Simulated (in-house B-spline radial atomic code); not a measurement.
# Og¹⁵⁺: binding energies from hole states, part 2 of 2

How tightly is each shell of Og¹⁵⁺ bound, and how much do the other electrons relax when one leaves?

Calculated with an in-house B-spline radial atomic code; Dirac-Coulomb Hartree-Fock. How tightly is each shell of Og¹⁵⁺ bound, and how much do the other electrons relax when one leaves?

## Step 5: The 4p1/2 hole

Settings of the run:

```ini
Z = 118
electrons = 102.0
configuration = 1s2 2s2 2p6 3s2 3p6 3d10 4s2 4p-1 4p+4 4d10 4f14 5s2 5p6 5d10 5f14 6s2 6p6 6d3
hamiltonian = dirac
method = hf
spin_polarised = False
nucleus = fermi
rms_radius = 6.1351936736526005
mass_number = 295
atomic_mass = 295.216178
speed_of_light = 137.035999084
```

Results of the run:

```text
{
  "status": "converged",
  "scf [iteration, energy, orbital gradient]": [
    [1, -54493.1615839, 5.37],
    [2, -54580.5128975, 1.52],
    [3, -54601.4319291, 0.422],
    [4, -54603.0229238, 0.145],
    [5, -54603.1545578, 0.0483],
    [6, -54603.1757041, 0.0204],
    [7, -54603.177977, 0.000499],
    [8, -54603.1779788, 6.23e-05],
    [9, -54603.1779788, 7.7e-07]
  ],
  "energy [hartree]": {"total": -54603.1779788, "kinetic": 83268.0001821, "nuclear": -154973.800033, "coulomb": 17831.5611512, "exact_exchange": -728.939279414},
  "breit [hartree]": {"gaunt": 109.127, "retardation": -10.78954, "frequency_dependence": -3.226804},
  "qed [hartree]": {"uehling": -46.75385, "wichmann_kroll": 3.018561},
  "recoil [hartree]": 0.04477656,
  "orbitals [hartree, bohr; first row names the columns]": [
    ["name", "occ", "eps", "<r>"],
    ["1s1/2", 2.0, -8199.8303, 0.0088232],
    ["2s1/2", 2.0, -1732.356, 0.036113],
    ["2p1/2", 2.0, -1695.2904, 0.027431],
    ["2p3/2", 4.0, -1151.9973, 0.041956],
    ["3s1/2", 2.0, -484.03793, 0.096701],
    ["3p1/2", 2.0, -464.45066, 0.088822],
    ["3p3/2", 4.0, -331.07471, 0.11453],
    ["3d3/2", 4.0, -299.45125, 0.09741],
    ["3d5/2", 6.0, -278.48576, 0.10419],
    ["4s1/2", 2.0, -152.73195, 0.20751],
    ["4p1/2", 1.0, -143.28687, 0.20287],
    ["4p3/2", 4.0, -103.79285, 0.24756],
    ["4d3/2", 4.0, -87.845684, 0.23856],
    ["4d5/2", 6.0, -82.160632, 0.24987],
    ["4f5/2", 6.0, -61.67163, 0.22836],
    ["4f7/2", 8.0, -60.004665, 0.2336],
    ["5s1/2", 2.0, -50.904831, 0.40697],
    ["5p1/2", 2.0, -46.127633, 0.41052],
    ["5p3/2", 4.0, -34.417421, 0.49422],
    ["5d3/2", 4.0, -27.334247, 0.51514],
    ["5d5/2", 6.0, -25.712833, 0.53788],
    ["5f5/2", 6.0, -17.034216, 0.58376],
    ["5f7/2", 8.0, -16.645988, 0.59591],
    ["6s1/2", 2.0, -18.986608, 0.78406],
    ["6p1/2", 2.0, -16.927033, 0.81234],
    ["6p3/2", 4.0, -13.614224, 0.97129],
    ["6d3/2", 1.2, -10.97811, 1.0727],
    ["6d5/2", 1.8, -10.612283, 1.1147]
  ],
  "sum_r [bohr^k]": {"-1": 1314.908, "1": 36.99842, "2": 23.85455},
  "energy_minus_base [hartree]": 139.60115
}
```

Run time: 1.7 s. Hardware: 1 thread, shared host.

## Step 6: The 4p3/2 hole

Settings of the run:

```ini
Z = 118
electrons = 102.0
configuration = 1s2 2s2 2p6 3s2 3p6 3d10 4s2 4p-2 4p+3 4d10 4f14 5s2 5p6 5d10 5f14 6s2 6p6 6d3
hamiltonian = dirac
method = hf
spin_polarised = False
nucleus = fermi
rms_radius = 6.1351936736526005
mass_number = 295
atomic_mass = 295.216178
speed_of_light = 137.035999084
```

Results of the run:

```text
{
  "status": "converged",
  "scf [iteration, energy, orbital gradient]": [
    [1, -54532.4453195, 5.12],
    [2, -54619.87036, 1.51],
    [3, -54640.309447, 0.42],
    [4, -54641.8791407, 0.145],
    [5, -54642.0111281, 0.048],
    [6, -54642.0318972, 0.0193],
    [7, -54642.0341559, 0.000526],
    [8, -54642.0341576, 6.39e-05],
    [9, -54642.0341576, 8.46e-07]
  ],
  "energy [hartree]": {"total": -54642.0341576, "kinetic": 83460.7787883, "nuclear": -155231.646656, "coulomb": 17859.6283905, "exact_exchange": -730.794680048},
  "breit [hartree]": {"gaunt": 109.5133, "retardation": -10.79754, "frequency_dependence": -3.148358},
  "qed [hartree]": {"uehling": -46.84965, "wichmann_kroll": 3.025796},
  "recoil [hartree]": 0.04420604,
  "orbitals [hartree, bohr; first row names the columns]": [
    ["name", "occ", "eps", "<r>"],
    ["1s1/2", 2.0, -8198.3415, 0.0088237],
    ["2s1/2", 2.0, -1731.5158, 0.036117],
    ["2p1/2", 2.0, -1694.591, 0.027429],
    ["2p3/2", 4.0, -1151.1861, 0.041963],
    ["3s1/2", 2.0, -483.42609, 0.096738],
    ["3p1/2", 2.0, -464.05889, 0.088761],
    ["3p3/2", 4.0, -330.47349, 0.11467],
    ["3d3/2", 4.0, -298.9419, 0.097464],
    ["3d5/2", 6.0, -277.9154, 0.10423],
    ["4s1/2", 2.0, -152.52711, 0.20753],
    ["4p1/2", 2.0, -142.80289, 0.20238],
    ["4p3/2", 3.0, -103.6395, 0.2486],
    ["4d3/2", 4.0, -87.906438, 0.2386],
    ["4d5/2", 6.0, -81.801422, 0.25026],
    ["4f5/2", 6.0, -61.527184, 0.2288],
    ["4f7/2", 8.0, -59.714118, 0.23411],
    ["5s1/2", 2.0, -50.847804, 0.40743],
    ["5p1/2", 2.0, -46.154526, 0.41109],
    ["5p3/2", 4.0, -34.365937, 0.49407],
    ["5d3/2", 4.0, -27.337486, 0.51541],
    ["5d5/2", 6.0, -25.6839, 0.53843],
    ["5f5/2", 6.0, -17.020939, 0.58442],
    ["5f7/2", 8.0, -16.624926, 0.59677],
    ["6s1/2", 2.0, -18.977598, 0.78442],
    ["6p1/2", 2.0, -16.935348, 0.81224],
    ["6p3/2", 4.0, -13.602565, 0.97198],
    ["6d3/2", 1.2, -10.977878, 1.0729],
    ["6d5/2", 1.8, -10.605704, 1.1155]
  ],
  "sum_r [bohr^k]": {"-1": 1317.095, "1": 36.98768, "2": 23.87209},
  "energy_minus_base [hartree]": 100.744971
}
```

Run time: 1.6 s. Hardware: 1 thread, shared host.

## Step 7: The 4d3/2 hole

Settings of the run:

```ini
Z = 118
electrons = 102.0
configuration = 1s2 2s2 2p6 3s2 3p6 3d10 4s2 4p6 4d-3 4d+6 4f14 5s2 5p6 5d10 5f14 6s2 6p6 6d3
hamiltonian = dirac
method = hf
spin_polarised = False
nucleus = fermi
rms_radius = 6.1351936736526005
mass_number = 295
atomic_mass = 295.216178
speed_of_light = 137.035999084
```

Results of the run:

```text
{
  "status": "converged",
  "scf [iteration, energy, orbital gradient]": [
    [1, -54548.144157, 5.14],
    [2, -54635.554686, 1.74],
    [3, -54656.0963156, 0.42],
    [4, -54657.6736187, 0.145],
    [5, -54657.8052618, 0.0546],
    [6, -54657.8262915, 0.0175],
    [7, -54657.8284945, 0.000482],
    [8, -54657.8284963, 6.18e-05],
    [9, -54657.8284963, 8.16e-07]
  ],
  "energy [hartree]": {"total": -54657.8284963, "kinetic": 83479.4383627, "nuclear": -155261.05759, "coulomb": 17855.3167144, "exact_exchange": -731.525983556},
  "breit [hartree]": {"gaunt": 109.6072, "retardation": -10.82789, "frequency_dependence": -3.198315},
  "qed [hartree]": {"uehling": -46.84998, "wichmann_kroll": 3.025977},
  "recoil [hartree]": 0.04428805,
  "orbitals [hartree, bohr; first row names the columns]": [
    ["name", "occ", "eps", "<r>"],
    ["1s1/2", 2.0, -8198.1809, 0.0088238],
    ["2s1/2", 2.0, -1731.6368, 0.036118],
    ["2p1/2", 2.0, -1694.5659, 0.02743],
    ["2p3/2", 4.0, -1151.3846, 0.041961],
    ["3s1/2", 2.0, -483.59459, 0.096723],
    ["3p1/2", 2.0, -464.14984, 0.088761],
    ["3p3/2", 4.0, -330.66448, 0.11457],
    ["3d3/2", 4.0, -298.97126, 0.097555],
    ["3d5/2", 6.0, -278.07504, 0.10422],
    ["4s1/2", 2.0, -152.76974, 0.20756],
    ["4p1/2", 2.0, -142.61897, 0.20233],
    ["4p3/2", 4.0, -103.66823, 0.24771],
    ["4d3/2", 3.0, -87.953817, 0.23948],
    ["4d5/2", 6.0, -82.026546, 0.25013],
    ["4f5/2", 6.0, -61.411332, 0.22865],
    ["4f7/2", 8.0, -59.822712, 0.23402],
    ["5s1/2", 2.0, -50.877827, 0.40722],
    ["5p1/2", 2.0, -46.135946, 0.41115],
    ["5p3/2", 4.0, -34.40187, 0.49449],
    ["5d3/2", 4.0, -27.305804, 0.51482],
    ["5d5/2", 6.0, -25.698309, 0.53823],
    ["5f5/2", 6.0, -17.01682, 0.58449],
    ["5f7/2", 8.0, -16.630962, 0.59652],
    ["6s1/2", 2.0, -18.982766, 0.78426],
    ["6p1/2", 2.0, -16.932528, 0.81229],
    ["6p3/2", 4.0, -13.610358, 0.97159],
    ["6d3/2", 1.2, -10.971237, 1.0734],
    ["6d5/2", 1.8, -10.608499, 1.1152]
  ],
  "sum_r [bohr^k]": {"-1": 1317.345, "1": 36.98864, "2": 23.86624},
  "energy_minus_base [hartree]": 84.9506328
}
```

It took 1.8 s on 1 thread, shared host.

## Step 8: The 4d5/2 hole

Settings of the run:

```ini
Z = 118
electrons = 102.0
configuration = 1s2 2s2 2p6 3s2 3p6 3d10 4s2 4p6 4d-4 4d+5 4f14 5s2 5p6 5d10 5f14 6s2 6p6 6d3
hamiltonian = dirac
method = hf
spin_polarised = False
nucleus = fermi
rms_radius = 6.1351936736526005
mass_number = 295
atomic_mass = 295.216178
speed_of_light = 137.035999084
```

Results of the run:

```text
{
  "status": "converged",
  "scf [iteration, energy, orbital gradient]": [
    [1, -54554.1486264, 5.15],
    [2, -54641.5717885, 1.74],
    [3, -54661.9841137, 0.42],
    [4, -54663.555098, 0.145],
    [5, -54663.6869378, 0.0527],
    [6, -54663.707832, 0.0172],
    [7, -54663.7100295, 0.000478],
    [8, -54663.7100312, 6.21e-05],
    [9, -54663.7100312, 8.32e-07]
  ],
  "energy [hartree]": {"total": -54663.7100312, "kinetic": 83497.7107809, "nuclear": -155291.343082, "coulomb": 17861.8002671, "exact_exchange": -731.877997217},
  "breit [hartree]": {"gaunt": 109.6824, "retardation": -10.82874, "frequency_dependence": -3.193883},
  "qed [hartree]": {"uehling": -46.84891, "wichmann_kroll": 3.025915},
  "recoil [hartree]": 0.04427401,
  "orbitals [hartree, bohr; first row names the columns]": [
    ["name", "occ", "eps", "<r>"],
    ["1s1/2", 2.0, -8197.9179, 0.0088238],
    ["2s1/2", 2.0, -1731.4218, 0.036118],
    ["2p1/2", 2.0, -1694.3983, 0.027432],
    ["2p3/2", 4.0, -1151.1284, 0.041962],
    ["3s1/2", 2.0, -483.46588, 0.096729],
    ["3p1/2", 2.0, -464.05858, 0.088761],
    ["3p3/2", 4.0, -330.53231, 0.11457],
    ["3d3/2", 4.0, -298.96357, 0.097459],
    ["3d5/2", 6.0, -277.88306, 0.10433],
    ["4s1/2", 2.0, -152.70816, 0.20759],
    ["4p1/2", 2.0, -142.84884, 0.20242],
    ["4p3/2", 4.0, -103.48096, 0.24781],
    ["4d3/2", 4.0, -87.94406, 0.2386],
    ["4d5/2", 5.0, -81.951605, 0.25122],
    ["4f5/2", 6.0, -61.528569, 0.22881],
    ["4f7/2", 8.0, -59.644084, 0.23409],
    ["5s1/2", 2.0, -50.863512, 0.40732],
    ["5p1/2", 2.0, -46.158713, 0.41106],
    ["5p3/2", 4.0, -34.385497, 0.49467],
    ["5d3/2", 4.0, -27.338781, 0.51541],
    ["5d5/2", 6.0, -25.66973, 0.53766],
    ["5f5/2", 6.0, -17.020571, 0.58444],
    ["5f7/2", 8.0, -16.621097, 0.59691],
    ["6s1/2", 2.0, -18.980774, 0.78434],
    ["6p1/2", 2.0, -16.93619, 0.81221],
    ["6p3/2", 4.0, -13.606962, 0.9718],
    ["6d3/2", 1.2, -10.977947, 1.0729],
    ["6d5/2", 1.8, -10.602166, 1.1158]
  ],
  "sum_r [bohr^k]": {"-1": 1317.601, "1": 36.9861, "2": 23.87088},
  "energy_minus_base [hartree]": 79.0690978
}
```

It took 1.6 s on 1 thread, shared host.

## Step 9: What the holes cost

This closing draws on all 2 parts.

| hole | ΔSCF (eV) | −ε of the parent (eV) | −ε less ΔSCF (eV) |
| --- | --- | --- | --- |
| 3d3/2 | 8014.57 | 8056.23 | 41.66 |
| 3d5/2 | 7445.89 | 7485.35 | 39.46 |
| 4s | 4070.27 | 4090.03 | 19.76 |
| 4p1/2 | 3798.74 | 3819.17 | 20.43 |
| 4p3/2 | 2741.41 | 2757.58 | 16.17 |
| 4d3/2 | 2311.62 | 2328.67 | 17.04 |
| 4d5/2 | 2151.58 | 2167.62 | 16.04 |

**Reading.** Relaxation of the remaining electrons brings each binding energy under −ε, by 41.7 eV for 3d3/2 and 16.04 eV for 4d5/2. The spin-orbit splitting of the 3d hole is 568.68 eV. Two partly filled shells share a symmetry and can mix in the average, which may lower the energy, in these hole states: 3d3/2; 3d5/2; 4d3/2; 4d5/2. Values are for the free ion, measured from the vacuum level.
